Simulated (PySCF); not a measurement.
# One shape, several levels: doublet SiH3Br+

Aim: a comparison of 6 runs (UHF/3-21G, UB3LYP/6-31G*, U-wB97X/def2-TZVP, UBHLYP/def2-TZVP, UCAM-B3LYP/def2-TZVP, USCS-MP2/def2-TZVP) of doublet SiH3Br+. 

Program for the calculation: PySCF 2.14.0.

1 further run of the same task is left out (set aside as unsound or not needed).

## 1. Starting point

The species is SiH3Br+ (5 atoms), meant as a doublet with charge +1. SMILES of the parent species: `[SiH3]Br`. The coordinates come from a PBE0-D4/def2-TZVP relaxation. That shape belongs to the parent species and isn't relaxed for this state.

Bond lengths: Si1–Br2 2.219 Å, Si1–H3 1.481 Å, Si1–H4 1.481 Å, Si1–H5 1.481 Å. Angles: Br2–Si1–H3 108.4°, Br2–Si1–H4 108.4°, Br2–Si1–H5 108.4°, H3–Si1–H4 110.5°, H3–Si1–H5 110.5°, H4–Si1–H5 110.5°.

## 2. A single-point energy at UHF/3-21G (run 1)

File mol.xyz:

```xyz
5

Si    -0.147420     0.056100    -0.043220
Br     1.853020    -0.705130     0.543250
H     -1.064550    -0.105170     1.107850
H     -0.625550    -0.731350    -1.202270
H     -0.015510     1.485560    -0.405610
```

File input.py:

```python
from pyscf import gto

mol = gto.M(
    atom='mol.xyz',
    max_memory=1860,
    charge=1,
    verbose=4,
    basis='3-21g',
    spin=1,
)

mf = mol.UHF()
mf.conv_tol = 1e-10
mf.kernel()
if not mf.converged:
    mf = mf.newton().run(mf.mo_coeff, mf.mo_occ)

etot = mf.e_tot
print('E(%s) = %.9f' % ('HF', etot))
```

Launch:

```bash
$ OMP_NUM_THREADS=1 python input.py
```

The log of the run:

```text
PySCF version 2.14.0

[... 39 lines left out ...]
WARN: beta  nocc = 25  HOMO -0.376191571602309 >= LUMO -0.376190471011792
[... 66 lines left out ...]
converged SCF energy = -2848.82757681083  <S^2> = 0.75363215  2S+1 = 2.0036289
E(HF) = -2848.827576811
```

Run time: 1 s. Hardware: 1 thread of Arm Neoverse V1, shared host; peak memory 0.12 GiB.

## 3. A single-point energy at UB3LYP/6-31G(d) (spherical functions) (run 2)

File job.py:

```python
from pyscf import gto, dft

mol = gto.Mole()
mol.atom = [
    ('Si', (-0.147420, 0.056100, -0.043220)),
    ('Br', (1.853020, -0.705130, 0.543250)),
    ('H', (-1.064550, -0.105170, 1.107850)),
    ('H', (-0.625550, -0.731350, -1.202270)),
    ('H', (-0.015510, 1.485560, -0.405610)),
]
mol.spin = 1
mol.basis = '6-31g*'
mol.max_memory = 1860
mol.verbose = 3
mol.charge = 1
mol.build()

mf = dft.UKS(mol)
mf.xc = 'b3lyp'
mf.conv_tol = 1e-10
mf.grids.level = 5
mf.kernel()
if not mf.converged:
    mf = mf.newton().run(mf.mo_coeff, mf.mo_occ)

energy = mf.e_tot
print('Final energy', energy)
```

Launch:

```bash
$ OMP_NUM_THREADS=1 python job.py
```

The log of the run:

```text
WARN: HOMO -0.326540850595306 >= LUMO -0.3265408505953

converged SCF energy = -2864.80679006273  <S^2> = 0.75380744  2S+1 = 2.0038038
Final energy -2864.8067900627334
```

It took 14 s on 1 thread of Arm Neoverse V1, shared host; peak memory 0.33 GiB.

Runs 3 to 5 aren't shown in full; the table further down has their settings and results.

## 4. A single-point energy at USCS-MP2/def2-TZVP (run 6)

File job.py:

```python
from pyscf import gto, scf, mp

mol = gto.Mole()
mol.atom = [
    ('Si', (-0.147420, 0.056100, -0.043220)),
    ('Br', (1.853020, -0.705130, 0.543250)),
    ('H', (-1.064550, -0.105170, 1.107850)),
    ('H', (-0.625550, -0.731350, -1.202270)),
    ('H', (-0.015510, 1.485560, -0.405610)),
]
mol.max_memory = 1860
mol.spin = 1
mol.verbose = 3
mol.basis = 'def2-tzvp'
mol.charge = 1
mol.build()

hf = scf.UHF(mol)
hf.conv_tol = 1e-10
hf.kernel()
if not hf.converged:
    hf = hf.newton().run(hf.mo_coeff, hf.mo_occ)

pt = mp.MP2(hf, frozen=14).run()
energy = hf.e_tot + 1.2 * pt.e_corr_os + pt.e_corr_ss / 3
print('E = %.10f Eh' % energy)
```

Launch:

```bash
$ OMP_NUM_THREADS=1 python job.py
```

The log of the run:

```text
converged SCF energy = -2862.77731147018  <S^2> = 0.76075863  2S+1 = 2.0107298
E(UMP2) = -2863.13579359191  E_corr = -0.35848212173728
E(SCS-UMP2) = -2863.12997691148  E_corr = -0.352665441304821
E = -2863.1299769115 Eh
```

It took 6 s on 1 thread of Arm Neoverse V1, shared host; peak memory 0.28 GiB.

## 5. Overview of the runs

| run | level | integration grid | frozen core orbitals | energy (Eh) | HOMO energy (eV) | LUMO energy (eV) | ⟨S²⟩ | wall time |
| --- | --- | --- | --- | --- | --- | --- | --- | --- |
| 1 | UHF/3-21G | – | – | -2848.827577 | -18.38 | -9.05 | 0.754 | 1 s |
| 2 | UB3LYP/6-31G* (spherical functions) | 5 | – | -2864.806790 | -15.01 | -13.51 | 0.754 | 14 s |
| 3 | U-wB97X/def2-TZVP | 5 | – | -2865.117610 | -17.64 | -11.21 | 0.756 | 59 s |
| 4 | UBHLYP/def2-TZVP | 5 | – | -2865.087443 | -16.47 | -12.25 | 0.757 | 38 s |
| 5 | UCAM-B3LYP/def2-TZVP | 5 | – | -2865.221848 | -16.62 | -12.18 | 0.756 | 50 s |
| 6 | USCS-MP2/def2-TZVP | – | 14 | -2863.129977 | -18.41 | -8.88 | 0.761 | 6 s |

## 6. Summary of results

| quantity | value |
| --- | --- |
| run 6: total energy | -2863.12998 Eh |
| run 6: HOMO energy (Hartree–Fock orbitals) (highest over α and β) | -18.41 eV |
| run 6: LUMO energy (Hartree–Fock orbitals) (lowest over α and β) | -8.88 eV |
| run 6: correlation energy (14 core orbitals frozen) | -352.7 mEh |
| run 6: ⟨S²⟩ of the reference determinant | 0.761 |

Totals of different functionals can't be ranked against each other. All runs together took 2.8 min, the longest 59 s.
